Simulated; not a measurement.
The system is CaAu2.

```
CELL_PARAMETERS angstrom
3.80662 0.00000 0.00000
0.00000 3.80662 0.00000
0.00000 0.00000 4.99188
ATOMIC_POSITIONS crystal
Ca 0.00000 0.00000 0.00000
Au 0.50000 0.50000 0.50000
Au 0.00000 0.00000 0.50000
```

The cell was built by a generator and needn't be a form met in nature.

| Quantity | Value |
| --- | --- |
| Program | unnamed code |
| Task | single point |
| Functional | PBE |
| Potentials or basis | all-electron LAPW, scalar-relativistic |
| Cutoff | 291 eV (chosen from the basis error) |
| Basis error allowed | 0.001 eV/atom |
| k mesh | 7 × 7 × 6 |
| Occupations | fermi-dirac, width 0.05 eV |
| Spin | no spin polarisation |

On this cell: pressure 8.8 GPa; largest force under 0.003 eV/Å; band gap on the k mesh none (metal or under the smearing width).

The same run follows on a disturbed copy (atoms moved at random, drawn with an rms of 0.05 Å):

```
Ca Au
1.0
     3.80662    0.00000    0.00000
     0.00000    3.80662    0.00000
     0.00000    0.00000    4.99188
Ca Au
1 2
Cartesian
  -0.0018 0.0487 0.0117
  1.8915 1.8917 2.4516
  -0.0422 -0.0149 2.4728
```

**Question.** What changes?

**Answer.** The energy (extrapolated to zero smearing) moves by +2.7 meV/atom; pressure 8.9 GPa; largest force 0.608 eV/Å; band gap on the k mesh none (metal or under the smearing width).

Forces on the atoms (eV/Å):
```
Ca   0.095  0.142 -0.543
Au  -0.326 -0.025 -0.007
Au   0.231 -0.117  0.550
```

Stress tensor (GPa, compression positive):
```
 4.09  0.03 -0.03
 0.03  4.14 -0.07
-0.03 -0.07 18.54
```

Cost: of two timed runs behind this (PBE single point; inputs of 3 atoms), the shorter took 29 s of wall time and the longer 3.4 min, on 2 threads of Arm Neoverse V1. Launch command: `dft run input.yaml --threads 2 --pin off --max-ram 6144MiB --backend cpu --events-out ev --progress --plain --runs-dir out`. The hosts were shared, so the times are rough. The program was a development build.
